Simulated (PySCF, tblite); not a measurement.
# C₆H₁₁AlO: geometry, infrared bands and NMR shifts

Aim: predict the infrared bands and NMR shifts of C₆H₁₁AlO (`C#[C][AlH][O]CCCC`).

The runs use tblite 0.8.0 and PySCF 2.14.0, with density-fitted response routines of our own; the level of theory stands in each step. All values are computed, except where a source is named. Atoms count from 0, in the outputs and in this text.

## 1. The starting structure

19 atoms, charge 0, multiplicity 1; geometry from: force field or distance geometry start.

Bonds of the start (Å): C0–C1 1.23, C1–Al2 1.94, Al2–O3 1.85, O3–C4 1.38, C4–C5 1.52, C5–C6 1.52, C6–C7 1.50, C0–H8 1.06, Al2–H9 1.61, C4–H10 1.10, C4–H11 1.12, C5–H12 1.10, C5–H13 1.10, C6–H14 1.12, C6–H15 1.13, C7–H16 1.13, C7–H17 1.11, C7–H18 1.11.

## 2. Geometry optimisation with GFN2-xTB

What the job is given:

```
{"job": {"kind": "relax", "xc": "GFN2-xTB", "basis": "xTB"}, "charge": 0, "multiplicity": 1}
C      5.062400     0.233700    -1.521200
C      4.121600     0.374700    -0.745900
Al     2.658400     0.548100     0.519300
O      0.895500     0.559000    -0.033900
C      0.341900    -0.708300    -0.081000
C     -1.104300    -0.580100    -0.546300
C     -1.831100     0.285100     0.472800
C     -3.274700     0.483100     0.131300
H      5.858900     0.101400    -2.205000
H      2.888500     0.068300     2.042200
H      0.937000    -1.304900    -0.792800
H      0.286300    -1.182200     0.928900
H     -1.183700    -0.039800    -1.501300
H     -1.566300    -1.573400    -0.675800
H     -1.352200     1.294500     0.426200
H     -1.689800    -0.147700     1.505600
H     -3.862600    -0.481800     0.200700
H     -3.758000     1.230700     0.790300
H     -3.437500     0.848900    -0.906500
```

Launch:

```sh
> OMP_NUM_THREADS=1 python probes_run.py task.json out
```

One launch serves the whole session: the jobs run in the order shown.

The log of the run:

```text
step      E/eV     max force
  0    -640.51087    3.440
  1    -640.76069    3.780
  2    -640.80524    3.686
  3    -640.97183    0.804
  4    -641.00961    0.552
  5    -641.05662    0.476
  6    -641.07502    0.411
  7    -641.09053    0.328
  8    -641.10314    0.319
  9    -641.12113    0.404
 10    -641.14196    0.436
 11    -641.16635    0.385
 12    -641.19247    0.385
 13    -641.22209    0.361
 14    -641.25292    0.516
 15    -641.28341    0.528
 16    -641.31805    0.520
 17    -641.35725    0.550
 18    -641.39203    0.520
 19    -641.42447    0.560
 20    -641.45315    0.378
 21    -641.47717    0.318
 22    -641.49481    0.291
 23    -641.50575    0.247
 24    -641.51477    0.270
 25    -641.52446    0.355
 26    -641.53704    0.328
 27    -641.55175    0.288
 28    -641.56522    0.280
 29    -641.57421    0.317
 30    -641.59376    0.351
 31    -641.61486    0.364
 32    -641.63942    0.319
 33    -641.65387    0.281
 34    -641.66191    0.222
 35    -641.66773    0.172
 36    -641.67243    0.184
 37    -641.67651    0.137
 38    -641.67975    0.131
 39    -641.68245    0.122
 40    -641.68585    0.141
 41    -641.68937    0.129
 42    -641.69262    0.108
 43    -641.69561    0.172
 44    -641.69858    0.140
 45    -641.70134    0.109
 46    -641.70343    0.095
 47    -641.70531    0.128
 48    -641.70733    0.159
 49    -641.70958    0.116
 50    -641.71162    0.109
 51    -641.71316    0.094
 52    -641.71459    0.103
 53    -641.71612    0.080
 54    -641.71749    0.094
 55    -641.71876    0.093
 56    -641.71997    0.119
 57    -641.72106    0.088
 58    -641.72211    0.090
 59    -641.72329    0.095
 60    -641.72462    0.156
 61    -641.72621    0.174
 62    -641.72798    0.124
 63    -641.72984    0.099
 64    -641.73177    0.105
 65    -641.73408    0.158
 66    -641.73715    0.170
 67    -641.74146    0.169
 68    -641.74703    0.190
 69    -641.75436    0.220
 70    -641.76185    0.291
 71    -641.77101    0.229
 72    -641.77683    0.192
 73    -641.78118    0.155
 74    -641.78409    0.158
 75    -641.78865    0.206
 76    -641.79247    0.120
 77    -641.79487    0.109
 78    -641.79592    0.094
 79    -641.79673    0.122
 80    -641.79734    0.065
 81    -641.79803    0.040
 82    -641.79829    0.041
 83    -641.79866    0.057
 84    -641.79899    0.064
 85    -641.79948    0.039
 86    -641.79991    0.034
 87    -641.80024    0.038
 88    -641.80054    0.039
 89    -641.80091    0.044
 90    -641.80136    0.040
 91    -641.80180    0.038
 92    -641.80208    0.036
 93    -641.80225    0.030
 94    -641.80245    0.026
 95    -641.80269    0.030
 96    -641.80292    0.027
 97    -641.80311    0.026
 98    -641.80328    0.030
 99    -641.80350    0.030
100    -641.80379    0.037
101    -641.80406    0.029
102    -641.80421    0.026
103    -641.80431    0.027
104    -641.80441    0.026
105    -641.80455    0.036
106    -641.80469    0.020
107    -641.80479    0.038
108    -641.80485    0.022
109    -641.80491    0.021
110    -641.80500    0.021
111    -641.80509    0.019
112    -641.80516    0.018
113    -641.80524    0.021
114    -641.80533    0.023
115    -641.80544    0.029
116    -641.80555    0.028
117    -641.80564    0.024
118    -641.80570    0.018
119    -641.80578    0.016
120    -641.80587    0.024
121    -641.80596    0.021
122    -641.80603    0.017
123    -641.80607    0.013
124    -641.80609    0.010
```

Hardware: 1 thread of Arm Neoverse V1, shared host.

Along the way: (not every step is listed)

```tsv
step	energy from step 0 (eV)	largest force (eV/Å)
0	0.0000	3.4396
1	-0.2498	3.7800
2	-0.2944	3.6864
3	-0.4610	0.8040
4	-0.4987	0.5517
5	-0.5457	0.4756
6	-0.5642	0.4113
7	-0.5797	0.3281
8	-0.5923	0.3194
19	-0.9136	0.5601
30	-1.0829	0.3511
41	-1.1785	0.1291
52	-1.2037	0.1028
63	-1.2190	0.0994
74	-1.2732	0.1581
85	-1.2886	0.0389
96	-1.2921	0.0268
107	-1.2939	0.0382
118	-1.2948	0.0177
119	-1.2949	0.0162
120	-1.2950	0.0241
121	-1.2951	0.0205
122	-1.2952	0.0165
123	-1.2952	0.0126
124	-1.2952	0.0103
```

Close pairs (by a distance rule), those that changed most:

```tsv
bond	before (Å)	after (Å)	change (Å)
Al2–O3	1.848	1.644	-0.204
Al2–H9	1.613	1.525	-0.088
C7–H16	1.132	1.088	-0.044
C6–H15	1.129	1.092	-0.036
C6–C7	1.497	1.523	+0.026
C7–H18	1.112	1.088	-0.025
C6–H14	1.118	1.095	-0.024
C7–H17	1.108	1.087	-0.020
```

The end geometry stands in the next job.

## 3. Infrared spectrum with GFN2-xTB

What the job is given:

```
{"job": {"kind": "ir", "xc": "GFN2-xTB", "basis": "xTB"}, "charge": 0, "multiplicity": 1}
C      5.012011     0.667777    -1.366260
C      3.968151     0.644690    -0.753417
Al     2.273337     0.617510     0.202871
O      1.189506    -0.610373     0.059674
C      0.143367    -1.524575    -0.086880
C     -1.152683    -0.819015    -0.487488
C     -1.651775     0.119913     0.607146
C     -2.870688     0.916190     0.160888
H      5.925037     0.693233    -1.895187
H      1.881064     1.744204     1.152767
H      0.419441    -2.256004    -0.856040
H      0.000094    -2.054940     0.862784
H     -0.961010    -0.246618    -1.398942
H     -1.909977    -1.573803    -0.708187
H     -0.843033     0.807760     0.873667
H     -1.902825    -0.464848     1.495138
H     -3.692944     0.249170    -0.090108
H     -3.200593     1.584737     0.952302
H     -2.636283     1.514241    -0.717026
```

The log of the run:

```text
mode    cm-1     km/mol
  1       8.0      0.29
  2      49.0      0.25
  3      74.5      0.04
  4      87.0      0.48
  5     141.5      0.62
  6     155.0      1.59
  7     197.9      2.66
  8     226.9      7.06
  9     243.3     12.63
 10     265.4      2.13
 11     347.6      4.14
 12     475.7     77.06
 13     502.7     45.94
 14     536.5     20.95
 15     620.9     58.19
 16     679.6     23.20
 17     684.8     31.89
 18     732.9    243.14
 19     789.9      3.98
 20     873.2      0.27
 21     907.7      8.71
 22     978.7      4.37
 23    1027.5     13.53
 24    1095.0      2.24
 25    1126.0     11.82
 26    1144.8      3.79
 27    1213.5    204.27
 28    1226.0     20.05
 29    1245.7     48.24
 30    1280.3      9.44
 31    1303.4      0.68
 32    1340.2      3.01
 33    1366.9      0.33
 34    1416.1      0.82
 35    1472.5      0.59
 36    1477.2      0.09
 37    1485.4      0.19
 38    1504.2      3.12
 39    1506.7      1.89
 40    1873.7    259.62
 41    2132.8     38.46
 42    2898.2     44.99
 43    2917.2     50.44
 44    2944.1     24.21
 45    2965.3     20.46
 46    2977.2     74.80
 47    2981.6     48.88
 48    3029.1     58.93
 49    3034.2     49.01
 50    3041.3     33.67
 51    3316.3      7.31
```

The strongest bands and the atoms that carry them (share of the mass-weighted mode):

```tsv
cm⁻¹	km/mol	atoms
476	77.1	H9 57 %, Al2 19 %
621	58.2	H9 64 %, C4 14 %
733	243.1	Al2 34 %, H9 26 %, C4 11 %
1214	204.3	O3 36 %, C4 23 %
1874	259.6	H9 96 %
2917	50.4	H10 57 %, H11 39 %
2977	74.8	H15 73 %, H12 17 %
3029	58.9	H16 74 %, H18 16 %
```

## 4. Shielding tensors: PBE0/pcSseg-1

The job, as its differences from that of step 3:

```diff
@@ -1,2 +1,2 @@
-{"job": {"kind": "ir", "xc": "GFN2-xTB", "basis": "xTB"}, "charge": 0, "multiplicity": 1}
+{"job": {"kind": "nmr", "xc": "PBE0", "basis": "pcSseg-1"}, "charge": 0, "multiplicity": 1}
 C      5.012011     0.667777    -1.366260
```

Method: GIAO PBE0/pcSseg-1 NMR shielding, non-relativistic, gas phase.

The log of the run:

```text
coarse grid: 16048 points
cycle   1  E = -552.1532578442  dE =  6.997e-01  |g| = 8.433e-01  |ddm| = 3.866e+00
cycle   2  E = -551.9008890833  dE =  2.524e-01  |g| = 1.403e+00  |ddm| = 1.719e+00
cycle   3  E = -552.2921023327  dE = -3.912e-01  |g| = 1.990e-01  |ddm| = 1.167e+00
cycle   4  E = -552.3004705299  dE = -8.368e-03  |g| = 5.335e-02  |ddm| = 1.921e-01
cycle   5  E = -552.3010146628  dE = -5.441e-04  |g| = 2.854e-02  |ddm| = 5.938e-02
cycle   6  E = -552.3012014459  dE = -1.868e-04  |g| = 9.421e-03  |ddm| = 2.269e-02
cycle   7  E = -552.3012231163  dE = -2.167e-05  |g| = 1.631e-03  |ddm| = 6.941e-03
cycle   8  E = -552.3012237799  dE = -6.636e-07  |g| = 3.732e-04  |ddm| = 1.670e-03
final grid: 149440 points
cycle   9  E = -552.3618315605  dE = -3.507e-05  |g| = 1.141e-02  |ddm| = 3.060e-02
cycle  10  E = -552.3618076552  dE =  2.391e-05  |g| = 1.621e-02  |ddm| = 1.836e-02
cycle  11  E = -552.3618582541  dE = -5.060e-05  |g| = 1.919e-03  |ddm| = 1.088e-02
cycle  12  E = -552.3618590333  dE = -7.792e-07  |g| = 2.121e-04  |ddm| = 1.564e-03
cycle  13  E = -552.3618590372  dE = -3.837e-09  |g| = 1.600e-04  |ddm| = 2.591e-04
cycle  14  E = -552.3618590429  dE = -5.712e-09  |g| = 5.519e-05  |ddm| = 1.308e-04
cycle  15  E = -552.3618590437  dE = -7.828e-10  |g| = 1.117e-05  |ddm| = 4.608e-05
converged SCF energy = -552.3618590437

GIAO shielding tensors (ppm)
atom      isotropic    diamagn.    paramagn.     s11        s22        s33       span
  0 C       86.136     259.832    -173.697     -9.345     -0.087    267.840    277.185
  1 C       90.491     254.320    -163.829     -9.161     -4.066    284.701    293.862
  2 Al     442.550     797.632    -355.082    411.235    423.859    492.556     81.321
  3 O      250.151     401.544    -151.393    185.740    223.107    341.607    155.867
  4 C      116.144     241.061    -124.918     87.919    107.965    152.546     64.627
  5 C      144.208     250.835    -106.626    132.818    137.521    162.286     29.468
  6 C      161.900     248.366     -86.466    147.206    168.575    169.920     22.714
  7 C      169.791     245.134     -75.343    158.570    163.496    187.308     28.738
  8 H       30.179      32.393      -2.214     24.756     24.795     40.988     16.232
  9 H       27.704      30.113      -2.409     23.146     26.942     33.023      9.878
 10 H       27.033      28.670      -1.636     21.411     27.554     32.135     10.724
 11 H       27.533      29.488      -1.955     22.817     27.269     32.513      9.696
 12 H       30.401      33.324      -2.923     26.780     30.176     34.247      7.466
 13 H       30.324      31.713      -1.389     26.189     29.398     35.385      9.196
 14 H       29.769      33.606      -3.837     24.157     30.292     34.858     10.701
 15 H       30.556      31.657      -1.102     25.840     29.775     36.052     10.212
 16 H       30.714      28.015       2.699     26.563     28.641     36.939     10.375
 17 H       30.350      27.758       2.593     25.737     27.649     37.665     11.927
 18 H       30.871      29.643       1.227     26.644     29.315     36.652     10.008
```

Wall time 36 s (1 thread of Arm Neoverse V1, shared host); peak memory 0.87 GiB.

Shifts follow as δ = σ(reference) − σ, with reference shieldings (ppm) from runs at the same level and on the same kind of geometry: 1H TMS 31.72, 13C TMS 186.9, 17O H2O 336.1, 27Al AlH4- 490.0. The references are single molecules in the gas phase, so shifts against H2O, NH3, PH3, H3PO4 or CFCl3 are not on the usual liquid scales and can be off by tens of ppm. Shifts against hydride references such as AlH4− lie on their own scale. Atoms listed in one row are averaged.

```tsv
atoms	environment	σ (ppm)	δ (ppm)
C0	terminal alkyne carbon	86.1	100.8
C1	alkyne carbon	90.5	96.4
C4	sp3 CH2 bonded to O	116.1	70.8
C5	sp3 CH2	144.2	42.7
C6	sp3 CH2	161.9	25.0
C7	methyl carbon	169.8	17.1
H10, H11	hydrogen on an sp3 CH2 bonded to O	27.28	4.43
H9	hydrogen on an aluminium bonded to C, O	27.70	4.01
H14, H15	hydrogen on an sp3 CH2	30.16	1.55
H8	hydrogen on a terminal alkyne carbon	30.18	1.54
H12, H13	hydrogen on an sp3 CH2	30.36	1.35
H16, H17, H18	hydrogen on a methyl carbon	30.65	1.07
Al2	aluminium bonded to C, O, H	442.5	47.4
O3	oxygen bonded to C, Al	250.2	85.9
```

Charges from the same density, by scheme (e):

```tsv
atoms	Mulliken	IAO	Hirshfeld	ESP fit
C0	-0.12	-0.19	-0.09	-0.20
C1	-0.25	-0.38	-0.23	-0.50
Al2	0.95	1.01	0.59	1.14
O3	-0.76	-0.66	-0.29	-0.54
C4	0.18	-0.02	0.01	-0.06
C5	-0.28	-0.26	-0.07	-0.04
C6	-0.30	-0.24	-0.07	0.27
C7	-0.26	-0.42	-0.12	-0.36
```

Mayer bond orders: C0–C1 2.47, C1–Al2 0.91, Al2–O3 0.95, O3–C4 0.85, C4–C5 1.05, C5–C6 1.02, C6–C7 1.07.

## 5. Outcome

| quantity | value |
| --- | --- |
| strongest single infrared mode (GFN2-xTB) | 1874 cm⁻¹, 260 km/mol |
| zero-point energy (GFN2-xTB) | 94.2 kcal/mol |
| 13C shifts against TMS (PBE0/pcSseg-1) | 100.8, 96.4, 70.8, 42.7, 25.0, 17.1 ppm |
| 1H shifts against TMS (PBE0/pcSseg-1, means over atoms taken as alike) | 4.43, 4.01, 1.55, 1.54, 1.35, 1.07 ppm |
| 27Al shifts against AlH4- (PBE0/pcSseg-1) | 47.4 ppm |
| 17O shifts against H2O (PBE0/pcSseg-1) | 85.9 ppm |

**Reading.** Over 124 steps the energy fell by 1.295 eV; of the close pairs, Al2–O3 changed most, 1.848 to 1.644 Å. No mode is imaginary among the 51: a minimum at this level. The strongest single mode, at 1874 cm⁻¹, moves mainly H9. Unscaled tight-binding wavenumbers are off by several per cent, some by more. Its intensities can rank the bands wrongly. The most deshielded hydrogen is H10, H11 (mean) (hydrogen on an sp3 CH2 bonded to O), at 4.43 ppm: its carbon carries O, which withdraws density. At PBE0/pcSseg-1: The widest tensor belongs to C1: span 294 ppm, with a paramagnetic part of -164 ppm.
